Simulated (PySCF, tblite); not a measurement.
# C₆H₈OSeSi: geometry, infrared bands and NMR shifts

Aim: predict the infrared bands and NMR shifts of C₆H₈OSeSi (`C=C[Si@@H]([SeH])c1ccco1`).

The runs use tblite 0.8.0 and PySCF 2.14.0, with density-fitted response routines of our own; the level of theory stands in each step. All values are computed, except where a source is named. Atoms are numbered from 0 throughout.

## (1) Starting geometry

17 atoms, charge 0, multiplicity 1; geometry from: force field or distance geometry start.

Bonds of the start (Å): C0–C1 1.34, C1–Si2 1.85, Si2–Se3 2.28, Si2–C4 1.83, C4–C5 1.37, C5–C6 1.38, C6–C7 1.37, C7–O8 1.31, O8–C4 1.32, C0–H9 1.09, C0–H10 1.08, C1–H11 1.08, Si2–H12 1.47, Se3–H13 1.53, C5–H14 1.09, C6–H15 1.09, C7–H16 1.08.

## (2) Optimising the geometry with GFN2-xTB

What the job is given:

```
{"job": {"kind": "relax", "xc": "GFN2-xTB", "basis": "xTB"}, "charge": 0, "multiplicity": 1}
C     -2.328400    -1.195600     0.728400
C     -2.258500    -0.524900    -0.434100
Si    -1.035600     0.845400    -0.647900
Se    -1.460600     2.502600     0.863800
C      0.666400     0.210100    -0.418300
C      1.275000    -0.045000     0.780100
C      2.533500    -0.522100     0.466000
C      2.610700    -0.531500    -0.904200
O      1.481000    -0.096700    -1.412100
H     -3.058200    -2.000700     0.844300
H     -1.699900    -0.941900     1.567400
H     -2.907300    -0.801400    -1.248800
H     -1.187000     1.399500    -1.998000
H     -0.253600     3.296000     0.347600
H      0.861900     0.107000     1.773900
H      3.300000    -0.833400     1.176000
H      3.453700    -0.855500    -1.494100
```

Started as:

```sh
> OMP_NUM_THREADS=1 python probes_run.py task.json out
```

The driver reads the jobs from task.json and runs them one after another.

**Question.** This job is followed by: GFN2-xTB harmonic vibrations, gas phase; GIAO PBE0/pcSseg-1 NMR shielding, non-relativistic, gas phase. Predict these results of the whole session: strongest single infrared mode (GFN2-xTB); zero-point energy (GFN2-xTB); 13C shifts against TMS (PBE0/pcSseg-1); 1H shifts against TMS (PBE0/pcSseg-1); 29Si shifts against TMS (PBE0/pcSseg-1); 77Se shifts against Me2Se (PBE0/pcSseg-1); 17O shifts against H2O (PBE0/pcSseg-1).

The runs gave:

| quantity | value |
| --- | --- |
| strongest single infrared mode (GFN2-xTB) | 2121 cm⁻¹, 320 km/mol |
| zero-point energy (GFN2-xTB) | 72.7 kcal/mol |
| 13C shifts against TMS (PBE0/pcSseg-1) | 158.3, 154.0, 143.1, 138.4, 130.6, 117.0 ppm |
| 1H shifts against TMS (PBE0/pcSseg-1) | 7.86, 7.36, 6.74, 6.67, 6.49, 6.19, 5.95, 0.05 ppm |
| 29Si shifts against TMS (PBE0/pcSseg-1) | -24.6 ppm |
| 77Se shifts against Me2Se (PBE0/pcSseg-1) | -520 ppm |
| 17O shifts against H2O (PBE0/pcSseg-1) | 317.0 ppm |

What this shows: Over 198 steps the energy fell by 0.350 eV; of the close pairs, Se3–H13 changed most, 1.534 to 1.430 Å. No mode is imaginary among the 45: a minimum at this level. The strongest single mode, at 2121 cm⁻¹, moves mainly H13. GFN2-xTB is a fitted tight-binding method: band positions and strengths are rough. Its intensities can rank the bands wrongly. At PBE0/pcSseg-1: The largest span, 573 ppm, is at Se3, where the paramagnetic term is -725 ppm. NICS(1)zz of -27 ppm above the planar ring from C4 marks a diatropic (aromatic) ring current. Spin-orbit coupling is left out, which matters for shieldings and couplings at and beside the heavy atoms.

Wall times with 17 atoms in the input: PBE0/pcSseg-1 NMR shielding in PySCF, 46 s, on one thread of Arm Neoverse V1. Each time covers all that its run computed. The hosts were shared with other jobs.
